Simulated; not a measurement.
# CrI3 (ReO3 type): equation of state and elastic constants

Aim: the bulk modulus of CrI3 (ReO3 type) from energies at several volumes around the relaxed one, then the elastic tensor. The start comes from a prototype table, not from a measured structure.

Method: DFT PBEsol, scalar-relativistic, plane waves, PAW.

## 1. The structure to begin with

It takes space group Pm-3m (No. 221, cubic). The conventional cell has a = 5.435 Å, b = 5.435 Å, c = 5.435 Å, α = 90.00°, β = 90.00°, γ = 90.00°. Cr (site symmetry m-3m) is surrounded by 6 I at 2.72 Å. I (site symmetry 4/mmm) has 2 Cr at 2.72 Å as nearest neighbours.

As a file:

```xyz
4
Lattice="5.4347 0.0000 0.0000 0.0000 5.4347 0.0000 0.0000 0.0000 5.4347" Properties=species:S:1:pos:R:3 pbc="T T T"
Cr    0.0000    0.0000    0.0000
I     2.7174    0.0000    0.0000
I     0.0000    0.0000    2.7174
I     0.0000    2.7174    0.0000
```

An earlier run at PBEsol left this cell at 40.130 Å³/atom and 0.00 GPa (6×6×6 mesh).

Volume factors to run: 0.980, 1.020, 0.960, 1.040.

## 2. Scaling the volume by 0.980

File input.yaml:

```yaml
crystal:
  lattice:
    - [5.3982541871, 0.0, 0.0]
    - [0.0, 5.3982541871, 0.0]
    - [0.0, 0.0, 5.3982541871]
  atoms:
    - { symbol: Cr, position: [0.0, 0.0, 0.0], spin: 3.56 }
    - { symbol: I, position: [0.5, 0.0, 0.0] }
    - { symbol: I, position: [0.0, 0.0, 0.5] }
    - { symbol: I, position: [0.0, 0.5, 0.0] }
basis:
  ecutwfc: 420
  ecutrho_ratio: 4
kpoints:
  mp_grid: { grid: [6, 6, 6] }
hamiltonian:
  xc: pbesol
scf:
  occupations: { method: gaussian, width: 0.05 }
output:
  forces: true
  stress: true
  eigenvalues: true
  populations: true
magnetization:
  spin_polarized: true
```

Further steps of the session: Scaling the volume by 1.020; At 0.960 of the relaxed volume; Volume × 1.040; Elastic constants, atoms relaxed.

Before running it: what results should come out? Wanted: V0; B0; B0′; scatter of the fit; C11, C12, C44; K, G, E; Poisson's ratio.

As calculated:

```
          quantity           value
                V0  40.134 Å³/atom
                B0          29 GPa
               B0′             4.8
scatter of the fit  0.002 meV/atom
     C11, C12, C44  57, 15, 10 GPa
    K, G, E (Hill)  29, 13, 35 GPa
   Poisson's ratio            0.30
```

A third-order Birch–Murnaghan fit puts the minimum at 40.13 Å³/atom with a bulk modulus of 29 GPa, which is soft. One per cent of compression takes about 0.29 GPa. The moment on atom 1 grows from 3.17 to 3.30 μB on expansion. All eigenvalues of the tensor are positive, so the cell is mechanically stable. K/G = 2.17 lies over Pugh's 1.75, an empirical mark of ductile behaviour drawn from metals, and the universal anisotropy index of 0.71 is moderate. The bulk moduli from the tensor and from the fit agree within 1 %. These are values at 0 K without zero-point motion.

Timing: 6 of the runs behind this (inputs of 4 atoms) needed 12 s to 2 min of wall time each (median 15 s), on 4 threads (processor not recorded). For example: PBEsol single point (4 runs), 12 to 16 s each; PBEsol elastic-constant run, 2 min. Each time covers all that its run computed. The program was a development build.
